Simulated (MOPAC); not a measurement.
# C5H13Ga (SMILES CC[CH2][Ga]([CH3])[CH3]) at PM6-D3H4, part 2 of 2

MOPAC 23.2.5.

### 3 The distorted shape, same level

calc.mop

```
PM6-D3H4 1SCF STATIC AUX(PRECISION=9) THREADS=1
polarizability of C5H13Ga

Ga     0.706563     0.886923    -0.578648
C      2.783307     0.916644    -0.536760
H      3.141793     0.047801    -0.049261
H      3.132886     1.902451     0.002580
H      3.108610     1.017290    -1.551248
C     -0.358320     2.682408    -0.506721
H     -0.431940     3.125879     0.535213
H     -1.318834     2.622161    -0.886561
H      0.218362     3.536536    -1.036516
C     -0.406793    -0.850942    -0.551241
C     -0.864951    -1.121341     0.879848
C     -1.613327    -2.482213     0.898532
H      0.266197    -1.571699    -0.883497
H     -1.237017    -0.801568    -1.189220
H     -1.490159    -0.337635     1.163197
H     -0.034520    -1.273926     1.583833
H     -0.945450    -3.331515     0.640605
H     -1.956364    -2.658357     1.870988
H     -2.529718    -2.431055     0.312346
```

The run is started by

```bash
$ mopac calc.mop
```

calc.out:

```text
MOPAC v23.2.5
PM6-D3H4 CALCULATION RESULTS

 *  PM6-D3H4   - CORRECT DISPERSION AND HYDROGEN BOND TERMS USING THE D3H4 METHOD
 *  STATIC     - CALCULATE STATIC FIELD POLARIZABILITIES
 *  1SCF       - DO 1 SCF AND THEN STOP
 *  THREADS=1  - MULTI-THREADING NOT USED
 *  AUX        - OUTPUT AUXILIARY INFORMATION
PM6-D3H4 1SCF STATIC AUX(PRECISION=9) THREADS=1
 polarizability of C5H13Ga

   ATOM   CHEMICAL          X               Y               Z
  NUMBER   SYMBOL      (ANGSTROMS)     (ANGSTROMS)     (ANGSTROMS)

     1      Ga          0.70656300  *   0.88692300  *  -0.57864800  *
     2       C          2.78330700  *   0.91664400  *  -0.53676000  *
     3       H          3.14179300  *   0.04780100  *  -0.04926100  *
     4       H          3.13288600  *   1.90245100  *   0.00258000  *
     5       H          3.10861000  *   1.01729000  *  -1.55124800  *
     6       C         -0.35832000  *   2.68240800  *  -0.50672100  *
     7       H         -0.43194000  *   3.12587900  *   0.53521300  *
     8       H         -1.31883400  *   2.62216100  *  -0.88656100  *
     9       H          0.21836200  *   3.53653600  *  -1.03651600  *
    10       C         -0.40679300  *  -0.85094200  *  -0.55124100  *
    11       C         -0.86495100  *  -1.12134100  *   0.87984800  *
    12       C         -1.61332700  *  -2.48221300  *   0.89853200  *
    13       H          0.26619700  *  -1.57169900  *  -0.88349700  *
    14       H         -1.23701700  *  -0.80156800  *  -1.18922000  *
    15       H         -1.49015900  *  -0.33763500  *   1.16319700  *
    16       H         -0.03452000  *  -1.27392600  *   1.58383300  *
    17       H         -0.94545000  *  -3.33151500  *   0.64060500  *
    18       H         -1.95636400  *  -2.65835700  *   1.87098800  *
    19       H         -2.52971800  *  -2.43105500  *   0.31234600  *

          CARTESIAN COORDINATES

    NO.       ATOM           X           Y           Z

     1        Ga          0.7066      0.8869     -0.5786
     2         C          2.7833      0.9166     -0.5368
     3         H          3.1418      0.0478     -0.0493
     4         H          3.1329      1.9025      0.0026
     5         H          3.1086      1.0173     -1.5512
     6         C         -0.3583      2.6824     -0.5067
     7         H         -0.4319      3.1259      0.5352
     8         H         -1.3188      2.6222     -0.8866
     9         H          0.2184      3.5365     -1.0365
    10         C         -0.4068     -0.8509     -0.5512
    11         C         -0.8650     -1.1213      0.8798
    12         C         -1.6133     -2.4822      0.8985
    13         H          0.2662     -1.5717     -0.8835
    14         H         -1.2370     -0.8016     -1.1892
    15         H         -1.4902     -0.3376      1.1632
    16         H         -0.0345     -1.2739      1.5838
    17         H         -0.9455     -3.3315      0.6406
    18         H         -1.9564     -2.6584      1.8710
    19         H         -2.5297     -2.4311      0.3123

           Empirical Formula: C5 H13 Ga  =    19 atoms

      MOLECULAR POINT GROUP   :   C1

      RHF CALCULATION, NO. OF DOUBLY OCCUPIED LEVELS = 18

 -------------------------------------------------------------------------------
 PM6-D3H4 1SCF STATIC AUX(PRECISION=9) THREADS=1
 polarizability of C5H13Ga

     1SCF WAS SPECIFIED, SO BFGS WAS NOT USED
     SCF FIELD WAS ACHIEVED

                              PM6-D3H4 CALCULATION

          FINAL HEAT OF FORMATION =         27.53658 KCAL/MOL =     115.21306 KJ/MOL

          COSMO AREA              =        172.29 SQUARE ANGSTROMS
          COSMO VOLUME            =        164.78 CUBIC ANGSTROMS

          IONIZATION POTENTIAL    =          9.823030 EV
          HOMO LUMO ENERGIES (EV) =         -9.823  0.374
          NO. OF FILLED LEVELS    =         18
          MOLECULAR WEIGHT        =        142.8927         POINT GROUP:  C1

          MOLECULAR DIMENSIONS (Angstroms)

            Atom       Atom       Distance
            H    18    H     9     7.18051
            H     8    H     3     5.07580
            H     7    H    14     3.21683

          SCF CALCULATIONS        =          1

          WALL-CLOCK TIME         =      0.023 SECONDS
          COMPUTATION TIME        =      0.022 SECONDS

   ATOM   CHEMICAL          X               Y               Z
  NUMBER   SYMBOL      (ANGSTROMS)     (ANGSTROMS)     (ANGSTROMS)

     1      Ga          0.70656300  *   0.88692300  *  -0.57864800  *
     2       C          2.78330700  *   0.91664400  *  -0.53676000  *
     3       H          3.14179300  *   0.04780100  *  -0.04926100  *
     4       H          3.13288600  *   1.90245100  *   0.00258000  *
     5       H          3.10861000  *   1.01729000  *  -1.55124800  *
     6       C         -0.35832000  *   2.68240800  *  -0.50672100  *
     7       H         -0.43194000  *   3.12587900  *   0.53521300  *
     8       H         -1.31883400  *   2.62216100  *  -0.88656100  *
     9       H          0.21836200  *   3.53653600  *  -1.03651600  *
    10       C         -0.40679300  *  -0.85094200  *  -0.55124100  *
    11       C         -0.86495100  *  -1.12134100  *   0.87984800  *
    12       C         -1.61332700  *  -2.48221300  *   0.89853200  *
    13       H          0.26619700  *  -1.57169900  *  -0.88349700  *
    14       H         -1.23701700  *  -0.80156800  *  -1.18922000  *
    15       H         -1.49015900  *  -0.33763500  *   1.16319700  *
    16       H         -0.03452000  *  -1.27392600  *   1.58383300  *
    17       H         -0.94545000  *  -3.33151500  *   0.64060500  *
    18       H         -1.95636400  *  -2.65835700  *   1.87098800  *
    19       H         -2.52971800  *  -2.43105500  *   0.31234600  *

                             CARTESIAN COORDINATES

   1   Ga        0.706563000     0.886923000    -0.578648000
   2    C        2.783307000     0.916644000    -0.536760000
   3    H        3.141793000     0.047801000    -0.049261000
   4    H        3.132886000     1.902451000     0.002580000
   5    H        3.108610000     1.017290000    -1.551248000
   6    C       -0.358320000     2.682408000    -0.506721000
   7    H       -0.431940000     3.125879000     0.535213000
   8    H       -1.318834000     2.622161000    -0.886561000
   9    H        0.218362000     3.536536000    -1.036516000
  10    C       -0.406793000    -0.850942000    -0.551241000
  11    C       -0.864951000    -1.121341000     0.879848000
  12    C       -1.613327000    -2.482213000     0.898532000
  13    H        0.266197000    -1.571699000    -0.883497000
  14    H       -1.237017000    -0.801568000    -1.189220000
  15    H       -1.490159000    -0.337635000     1.163197000
  16    H       -0.034520000    -1.273926000     1.583833000
  17    H       -0.945450000    -3.331515000     0.640605000
  18    H       -1.956364000    -2.658357000     1.870988000
  19    H       -2.529718000    -2.431055000     0.312346000

           Empirical Formula: C5 H13 Ga  =    19 atoms

      MOLECULAR POINT GROUP   :   C1

                  EIGENVALUES
 -28.26665 -24.04551 -23.93635 -23.75894 -20.58405 -16.14338 -15.56169 -14.16202
 -14.03410 -13.67434 -13.45421 -13.20079 -13.10549 -12.70677 -11.96948 -11.76518
 -10.34722  -9.82303   0.37392   1.11433   3.32903   3.48592   4.24003   4.62105
   5.51274   5.58586   5.83118   5.96809   6.15292   6.22352   6.32080   6.57232
   6.86592   6.89909   7.05667   7.12788   7.20843

              NET ATOMIC CHARGES AND DIPOLE CONTRIBUTIONS

  ATOM NO.   TYPE          CHARGE      No. of ELECS.   s-Pop       p-Pop
    1         Ga           0.132144        2.8679     1.33092     1.53694
    2          C          -0.517264        4.5173     1.09915     3.41811
    3          H           0.157703        0.8423     0.84230
    4          H           0.165112        0.8349     0.83489
    5          H           0.156198        0.8438     0.84380
    6          C          -0.540110        4.5401     1.10224     3.43787
    7          H           0.156534        0.8435     0.84347
    8          H           0.149550        0.8504     0.85045
    9          H           0.154652        0.8453     0.84535
   10          C          -0.330409        4.3304     1.08597     3.24444
   11          C          -0.193017        4.1930     1.07257     3.12045
   12          C          -0.472707        4.4727     1.08282     3.38988
   13          H           0.139309        0.8607     0.86069
   14          H           0.145128        0.8549     0.85487
   15          H           0.127059        0.8729     0.87294
   16          H           0.128189        0.8718     0.87181
   17          H           0.154513        0.8455     0.84549
   18          H           0.137132        0.8629     0.86287
   19          H           0.150284        0.8497     0.84972
 DIPOLE           X         Y         Z       TOTAL
 POINT-CHG.     0.229    -0.058     0.295     0.378
 HYBRID        -0.078     0.180    -0.046     0.202
 SUM            0.151     0.123     0.249     0.316

          ATOMIC ORBITAL ELECTRON POPULATIONS

     Atom    s        px        py        pz
    1 Ga   1.33092   0.73324   0.73140   0.07230
    2  C   1.09915   1.09434   1.16143   1.16234
    3  H   0.84230
    4  H   0.83489
    5  H   0.84380
    6  C   1.10224   1.14730   1.11532   1.17525
    7  H   0.84347
    8  H   0.85045
    9  H   0.84535
   10  C   1.08597   1.10843   1.09203   1.04398
   11  C   1.07257   1.09040   1.01360   1.01644
   12  C   1.08282   1.13078   1.07423   1.18488
   13  H   0.86069
   14  H   0.85487
   15  H   0.87294
   16  H   0.87181
   17  H   0.84549
   18  H   0.86287
   19  H   0.84972

    THE F-F METHOD IS PERFORMED USING BOTH AN ENERGY
    AND DIPOLE MOMENT EXPANSION.  THESE RESULTS ARE
    LISTED BELOW AS "H.o.F." AND "Dipole", RESPECTIVELY.

          MOLECULAR WEIGHT =  142.89

          ROTATIONAL CONSTANTS IN CM(-1)

          A =    0.12717944   B =    0.03779032   C =    0.03158312

           PRINCIPAL MOMENTS OF INERTIA IN UNITS OF 10**(-40)*GRAM-CM**2

          A =      220.1044   B =      740.7387   C =      886.3201

 ROTATION MATRIX FOR ORIENTATION OF MOLECULE:

         0.557969   -0.810406    0.178639
         0.775647    0.585820    0.234916
        -0.295028    0.007485    0.955459

          CARTESIAN COORDINATES

    NO.       ATOM         X         Y         Z

     1        Ga        0.7256   -0.0185   -0.1058
     2         C        1.8950   -1.6838    0.3122
     3         H        1.2773   -2.4797    0.6379
     4         H        2.6956   -1.3856    1.1215
     5         H        2.4539   -1.8961   -0.5754
     6         C        1.5028    1.8968    0.1945
     7         H        1.4983    2.2241    1.2810
     8         H        1.0322    2.6371   -0.3542
     9         H        2.6434    1.9259   -0.0081
    10         C       -1.2517   -0.1341   -0.6868
    11         C       -2.1393    0.0895    0.5352
    12         C       -3.6179   -0.1011    0.0997
    13         H       -1.3372   -1.1042   -1.0533
    14         H       -1.4884    0.5628   -1.4330
    15         H       -1.9639    1.0574    0.8784
    16         H       -2.0020   -0.6676    1.3203
    17         H       -3.8279   -1.1418   -0.2270
    18         H       -4.2329    0.0810    0.9262
    19         H       -3.9166    0.6671   -0.6121

 ENERGY OF "REORIENTED" SYSTEM WITHOUT FIELD:       27.53658 Kcal/mol

 APPLIED ELECTRIC FIELD MAGNITUDE:         0.10284 VOLTS PER ANGSTROM
    Step  1 of 36 done (+X)
    Step  2 of 36 done (-X)
    Step  3 of 36 done (+2X)
    Step  4 of 36 done (-2X)
    Step  5 of 36 done (+Y)
    Step  6 of 36 done (-Y)
    Step  7 of 36 done (+2Y)
    Step  8 of 36 done (-2Y)
    Step  9 of 36 done (+Y+X)

                     H.o.F.         Dipole

     X             -0.041737      -0.041760
     Y              0.019184       0.019226
     X             -0.115453      -0.115449

 MAGNITUDE:         0.124256       0.124266  (A.U.)
                    0.315826       0.315852  (DEBYE)

 Polarizability Tensor from Heat of Formation:

                     1          2          3
 ------------------------------------------
          1 103.579870
          2  -0.739238  92.254557
          3   7.682993  -0.110657  72.315883

    ROOT NO.    1           2           3

            70.52969    92.21251   105.40811

         1  -0.22648    -0.05447     0.97249
         2  -0.00275    -0.99840    -0.05656
         3   0.97401    -0.01548     0.22597

 Polarizability Tensor from Dipole Moment:

                     1          2          3
 ------------------------------------------
          1 103.584309
          2  -0.724323  92.240240
          3   7.672636  -0.101304  72.309515

    ROOT NO.    1           2           3

            70.52841    92.20013   105.40553

         1  -0.22616    -0.05314     0.97264
         2  -0.00300    -0.99847    -0.05525
         3   0.97409    -0.01541     0.22566

 Average Polarizability from:     H.o.F         Dipole
                               89.383437      89.378021  A.U.
                               13.244838      13.244035  ANG.**3
                            2.648896D-23   2.648736D-23  ESU

 *                    *
 * JOB ENDED NORMALLY *
 *                    *

 TOTAL JOB TIME:             0.15 SECONDS

 == MOPAC DONE ==
```

Wall time 0.16 s (1 thread of Arm Neoverse N1, shared host).

### 4 Results

The summary covers parts 1 to 2.

Level: PM6-D3H4.

| quantity | value |
| --- | --- |
| first shape: dipole moment | 0.12 D |
| first shape: HOMO energy | -10.00 eV |
| first shape: LUMO energy | 0.44 eV |
| first shape: HOMO–LUMO gap | 10.44 eV |
| first shape: heat of formation | 11.7 kcal/mol |
| distorted shape: dipole moment | 0.32 D |
| distorted shape: HOMO energy | -9.82 eV |
| distorted shape: LUMO energy | 0.37 eV |
| distorted shape: HOMO–LUMO gap | 10.20 eV |
| distorted shape: heat of formation | 27.5 kcal/mol |
| energy change with the atoms displaced | 0.685 eV |

What this shows: With the atoms displaced the energy rises by 0.68 eV (66.1 kJ/mol). The first shape isn't relaxed at this level, so the change isn't measured from a minimum.
